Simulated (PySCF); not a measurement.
# CaCl (calcium monochloride): UBLYP/cc-pVTZ

Aim: the vertical doublet–quartet gap of CaCl (calcium monochloride) at UBLYP/cc-pVTZ, from 2 runs. The job is set up through a Python script.

The results are computed with PySCF 2.14.0.

11 further runs of the same task are left out: 7 that didn't finish, 4 set aside as unsound or not needed.

## (1) The system as given

The species is CaCl (2 atoms), meant as a doublet with charge 0. As SMILES, `[Cl][Ca]`. The shape is that of a PBE0-D4/def2-TZVP optimisation.

Bond lengths: Cl1–Ca2 2.430 Å.

## (2) A single-point energy at UBLYP/cc-pVTZ

Input file job.py:

```python
from pyscf import gto, dft

system = gto.M(
    atom='''
Cl     0.000000     0.000000    -0.032760
Ca     0.000000     0.000000     2.397140
''',
    spin=1,
    verbose=3,
    basis='cc-pvtz',
    max_memory=1860,
)

calc0 = dft.UKS(system, xc='blyp')
calc0.grids.level = 5
calc0.conv_tol = 1e-10
calc0.kernel()
if not calc0.converged:
    calc0 = calc0.newton().run(calc0.mo_coeff, calc0.mo_occ)

e_final = calc0.e_tot
print(f'total energy: {e_final:.8f} hartree')
```

On the command line:

```sh
OMP_NUM_THREADS=1 python job.py
```

Standard output:

```text
WARN: HOMO -0.124024153901969 >= LUMO -0.124024153901967

converged SCF energy = -1137.88717109513  <S^2> = 0.75012106  2S+1 = 2.0001211
total energy: -1137.88717110 hartree
```

Run time: 13 s. Hardware: 1 thread of Intel Xeon Platinum 8175M at 2.50GHz (Skylake/Cascade Lake), shared host; peak memory 0.37 GiB.

## (3) The quartet, same level

Input file job.py:

```python
from pyscf import gto, dft

molecule = gto.M(
    atom='''
Cl       0.000000       0.000000      -0.032760
Ca       0.000000       0.000000       2.397140
''',
    max_memory=1860,
    spin=3,
    verbose=3,
    basis='cc-pvtz',
    charge=0,
)

myscf = dft.UKS(molecule)
myscf.xc = 'blyp'
myscf.grids.level = 5
myscf.conv_tol = 1e-10
myscf.kernel()
if not myscf.converged:
    myscf = myscf.newton().run(myscf.mo_coeff, myscf.mo_occ)

e_final = myscf.e_tot
print('Final energy', e_final)
```

On the command line:

```sh
OMP_NUM_THREADS=1 python job.py
```

Standard output:

```text
WARN: HOMO -0.0759915069573571 >= LUMO -0.354462710212185

WARN: HOMO -0.0149963987594534 >= LUMO -0.368187689971948

WARN: HOMO -0.0456116033763514 >= LUMO -0.358796494910966

WARN: HOMO -0.061488720820682 >= LUMO -0.373674354754621

WARN: HOMO -0.046910348861753 >= LUMO -0.35240992229519

WARN: HOMO -0.050229307980716 >= LUMO -0.357678695120434

WARN: HOMO -0.0529093230275715 >= LUMO -0.358055114542339

WARN: HOMO -0.0531117906300373 >= LUMO -0.358826782778991

WARN: HOMO -0.0533823542983223 >= LUMO -0.358813772940789

WARN: HOMO -0.0539850105005826 >= LUMO -0.358648375487588

WARN: HOMO -0.0537586721280832 >= LUMO -0.358682686312185

WARN: HOMO -0.0537210967084416 >= LUMO -0.358435472933034

WARN: HOMO -0.053647316217015 >= LUMO -0.358447723138704

WARN: HOMO -0.0537498357880777 >= LUMO -0.358537235804467

WARN: HOMO -0.0537044342727819 >= LUMO -0.358534991750957

WARN: HOMO -0.0537093322019349 >= LUMO -0.358531477988778

WARN: HOMO -0.0537098451678393 >= LUMO -0.358534046496141

WARN: HOMO -0.0537102805006935 >= LUMO -0.358534174142966

WARN: HOMO -0.0537103514795012 >= LUMO -0.358534216489685

WARN: HOMO -0.0537103278320856 >= LUMO -0.358534263729183

converged SCF energy = -1137.64752836405  <S^2> = 3.7524292  2S+1 = 4.0012144
Final energy -1137.6475283640486
```

It took 23 s on 1 thread of Intel Xeon Platinum 8175M at 2.50GHz (Skylake/Cascade Lake), shared host; peak memory 0.37 GiB.

## (4) Results

Level: UBLYP/cc-pVTZ.

| quantity | value |
| --- | --- |
| doublet: total energy | -1137.88717 Eh |
| doublet: dipole moment | 4.05 D |
| doublet: HOMO energy (highest over α and β) | -3.61 eV |
| doublet: LUMO energy (lowest over α and β) | -2.84 eV |
| doublet: ⟨S²⟩ | 0.750 |
| quartet: total energy | -1137.64753 Eh |
| quartet: dipole moment | 3.64 D |
| quartet: HOMO energy (highest over α and β) | -1.46 eV |
| quartet: ⟨S²⟩ | 3.752 |
| vertical energy of the quartet above the doublet | 6.521 eV |

In words: At this shape the quartet lies 6.52 eV (629 kJ/mol) above the doublet.
